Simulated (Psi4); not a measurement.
# MnCl2 (SMILES [Cl][Mn][Cl]): UHSE06/def2-TZVP

Aim: the energy change on altering one bond length of MnCl2 at UHSE06/def2-TZVP, from 2 runs. 

The calculation is run with Psi4 1.11.

1 further run of the same task is left out (it didn't finish).

## (1) The molecule

MnCl2: 3 atoms, total charge 0, spin state sextet. As SMILES, `[Cl][Mn][Cl]`. Geometry: a GFN2-xTB relaxation, a rough one for these elements and not checked as a minimum.

Bond lengths: Mn1–Cl2 1.976 Å, Mn1–Cl3 1.975 Å. Angles: Cl2–Mn1–Cl3 179.4°.

## (2) The energy at UHSE06/def2-TZVP

Contents of calc.py:

```python
import psi4

psi4.set_memory(1600000000)
psi4.set_num_threads(1)
psi4.set_output_file('psi4.out', False)

m = psi4.geometry("""
0 6
Mn    -0.01135725    -0.00655735    -0.00054802
Cl    -0.02226097    -0.03125607     3.73294609
Cl     0.03361823     0.03779452    -3.73239807
units bohr
symmetry c1
""")

options = {'reference': 'uks', 'puream': True, 'e_convergence': 1e-09, 'd_convergence': 1e-08, 'scf_type': 'pk', 'dft_radial_points': 99, 'dft_spherical_points': 590, 'maxiter': 200}
psi4.set_options(options)

e_tot = psi4.energy("hse06/def2-TZVP", molecule=m)
print('E =', round(e_tot, 9))
```

The run is started by

```bash
python calc.py
```

psi4.out:

```text
[...]
  Running in c1 symmetry.
[...]
  Nuclear repulsion =  266.409103870107003
[...]
  Multiplicity = 6
[...]
  Nalpha       = 32
  Nbeta        = 27
[...]
    Number of basis functions: 119
[...]
   @UKS iter   1: -2062.61317710630465    7.96447e+00   4.48145e-02 ADIIS/DIIS
[...]
   @UKS iter  15: -2071.08497684295298   -3.63798e-12   8.18731e-09 DIIS
[...]
   @S^2 Observed:                8.764706364E+00
[...]
    Orbital Energies [Eh]
    ---------------------
    Alpha Occupied:
       1A   -235.792138     2A   -101.677186     3A   -101.677113
       4A    -27.488797     5A    -23.521046     6A    -23.521046
       7A    -23.514900     8A     -9.499606     9A     -9.499521
      10A     -7.226368    11A     -7.226283    12A     -7.226135
      13A     -7.226135    14A     -7.226050    15A     -7.226050
      16A     -3.360811    17A     -2.213667    18A     -2.213667
      19A     -2.211644    20A     -0.833064    21A     -0.811374
      22A     -0.456287    23A     -0.432487    24A     -0.432485
      25A     -0.388869    26A     -0.388869    27A     -0.349325
      28A     -0.343563    29A     -0.343559    30A     -0.307749
      31A     -0.283435    32A     -0.283431
[...]
  @UKS Final Energy: -2071.08497684295298
   => Energetics <=
    Nuclear Repulsion Energy =            266.4091038701070033
    One-Electron Energy =               -3388.9760770607044833
    Two-Electron Energy =                1134.2136718047217983
    DFT Exchange-Correlation Energy =     -82.7316754570773156
    Empirical Dispersion Energy =           0.0000000000000000
    VV10 Nonlocal Energy =                  0.0000000000000000
    Total Energy =                      -2071.0849768429529831
[...]
 Multipole Moments:
 ------------------------------------------------------------------------------------
     Multipole            Electronic (a.u.)      Nuclear  (a.u.)        Total (a.u.)
 ------------------------------------------------------------------------------------
 L = 1.  Multiply by 2.5417464519 to convert [e a0] to [Debye]
 Dipole X            :          0.0330212           -0.0188124            0.0142088
 Dipole Y            :         -0.0022443            0.0007863           -0.0014580
 Dipole Z            :          0.0000000           -0.0000000            0.0000000
 Magnitude           :                                                    0.0142834
[...]
```

Standard output:

```text
E = -2071.084976843
```

It took 71 s on 1 thread of Intel Xeon Platinum 8259CL at 2.50GHz (Skylake/Cascade Lake), shared host; peak memory 0.92 GiB.

## (3) The distorted shape: energy and gradient at UHSE06/def2-TZVP

Contents of input.json:

```json
{
 "schema_name": "qcschema_input",
 "schema_version": 1,
 "molecule": {
  "schema_name": "qcschema_molecule",
  "schema_version": 2,
  "symbols": ["Mn", "Cl", "Cl"],
  "geometry": [-0.04733764, -0.04203885, 2.98499438, -0.05824136, -0.06673757, 6.71848849, 0.03361823, 0.03779452, -3.73239807],
  "molecular_charge": 0,
  "molecular_multiplicity": 6,
  "fix_symmetry": "c1"
 },
 "driver": "gradient",
 "model": {
  "method": "hse06",
  "basis": "def2-TZVP"
 },
 "keywords": {
  "reference": "uks",
  "puream": true,
  "e_convergence": 1e-09,
  "d_convergence": 1e-08,
  "scf_type": "pk",
  "dft_radial_points": 99,
  "dft_spherical_points": 590,
  "maxiter": 200,
  "scf_properties": ["DIPOLE", "QUADRUPOLE", "WIBERG_LOWDIN_INDICES"]
 }
}
```

The run is started by

```bash
psi4 --qcschema input.json -n 1 --memory 1600MB
```

stdout, shortened:

```text
[...]
  Running in c1 symmetry.
[...]
  Nuclear repulsion =  204.741649102709886
[...]
  Multiplicity = 6
[...]
  Nalpha       = 32
  Nbeta        = 27
[...]
    Number of basis functions: 119
[...]
   @UKS iter   1: -2061.15230638454295    8.82416e+00   4.51884e-02 DIIS/ADIIS
[...]
   @UKS iter  20: -2070.99376678279395   -6.73026e-11   9.10338e-09 DIIS
[...]
   @S^2 Observed:                8.876368307E+00
[...]
  @UKS Final Energy: -2070.99376678279395
   => Energetics <=
    Nuclear Repulsion Energy =            204.7416491027098857
    One-Electron Energy =               -3264.5518868946487601
    Two-Electron Energy =                1071.4328350357920954
    DFT Exchange-Correlation Energy =     -82.6163640266470765
    Empirical Dispersion Energy =           0.0000000000000000
    VV10 Nonlocal Energy =                  0.0000000000000000
    Total Energy =                      -2070.9937667827939549
[...]
 Multipole Moments:
 ------------------------------------------------------------------------------------
     Multipole            Electronic (a.u.)      Nuclear  (a.u.)        Total (a.u.)
 ------------------------------------------------------------------------------------
 L = 1.  Multiply by 2.5417464519 to convert [e a0] to [Debye]
 Dipole X            :          0.0989398           -0.0421992            0.0567405
 Dipole Y            :          4.2197017           -1.4271485            2.7925532
 Dipole Z            :          0.0000000            0.0000000            0.0000000
 Magnitude           :                                                    2.7931296
 L = 2.  Multiply by 1.3450342976 to convert [e a0^2] to [Debye ang]
 Quadrupole XX       :        -29.3212876            0.1757436          -29.1455440
 Quadrupole XY       :        -12.9357043           12.6582691           -0.2774352
[...]
  -Total Gradient:
     Atom            X                  Y                   Z
    ------   -----------------  -----------------  -----------------
       1        0.001097763717     0.112213937754    -0.000000000000
       2       -0.000507870023    -0.077962372997    -0.000000000000
       3       -0.000590560162    -0.034310647277    -0.000000000000
[...]
```

The result, in JSON:

```text
{
 "driver": "gradient",
 "model": {
  "method": "hse06",
  "basis": "def2-TZVP"
 },
 "success": true,
 "return_result": [0.0010977637166423532, 0.11221393775352007, -5.432518266791322e-14, -0.0005078700230462731, -0.07796237299729686, -3.352121054199051e-13, -0.000590560162434762, -0.03431064727653033, -2.3176130573788105e-13],
 "properties": {
  "calcinfo_nbasis": 119,
  "calcinfo_nmo": 119,
  "calcinfo_nalpha": 32,
  "calcinfo_nbeta": 27,
  "calcinfo_natom": 3,
  "nuclear_repulsion_energy": 204.74164910270989,
  "return_energy": -2070.993766782794,
  "return_gradient": [0.0010977637166423532, 0.11221393775352007, -5.432518266791322e-14, -0.0005078700230462731, -0.07796237299729686, -3.352121054199051e-13, -0.000590560162434762, -0.03431064727653033, -2.3176130573788105e-13],
  "scf_one_electron_energy": -3264.5518868946488,
  "scf_two_electron_energy": 1071.432835035792,
  "scf_xc_energy": -82.61636402664708,
  "scf_dipole_moment": [0.05674054736315137, 2.792553231679456, 6.665902110887831e-13],
  "scf_total_energy": -2070.993766782794,
  "scf_total_gradient": [0.0010977637166423532, 0.11221393775352007, -5.432518266791322e-14, -0.0005078700230462731, -0.07796237299729686, -3.352121054199051e-13, -0.000590560162434762, -0.03431064727653033, -2.3176130573788105e-13],
  "scf_iterations": 20
 }
}
```

Run time: 2 min. Hardware: 1 thread of Intel Xeon Platinum 8259CL at 2.50GHz (Skylake/Cascade Lake), shared host; peak memory 0.93 GiB.

## (4) Summary of results

Level: UHSE06/def2-TZVP.

| quantity | value |
| --- | --- |
| first shape: total energy | -2071.08498 Eh |
| first shape: dipole moment | 0.04 D |
| first shape: HOMO energy (highest over α and β) | -7.71 eV |
| first shape: LUMO energy (lowest over α and β) | -3.27 eV |
| first shape: ⟨S²⟩ | 8.765 |
| distorted shape: total energy | -2070.99377 Eh |
| distorted shape: dipole moment | 7.10 D |
| distorted shape: HOMO energy (highest over α and β) | -6.33 eV |
| distorted shape: LUMO energy (lowest over α and β) | -4.49 eV |
| distorted shape: ⟨S²⟩ | 8.876 |
| distorted shape: largest force on an atom | 5.771 eV/Å |
| energy change with the Mn1–Cl3 bond stretched from 1.975 to 3.555 Å | 2.482 eV |

What this shows: With the Mn1–Cl3 bond stretched from 1.975 to 3.555 Å the energy rises by 2.48 eV (57 kcal/mol). The first shape isn't relaxed at this level, so the change isn't measured from a minimum. ⟨S²⟩ (distorted shape) is 8.88 where a pure sextet has 8.75: the reference is spin-contaminated.
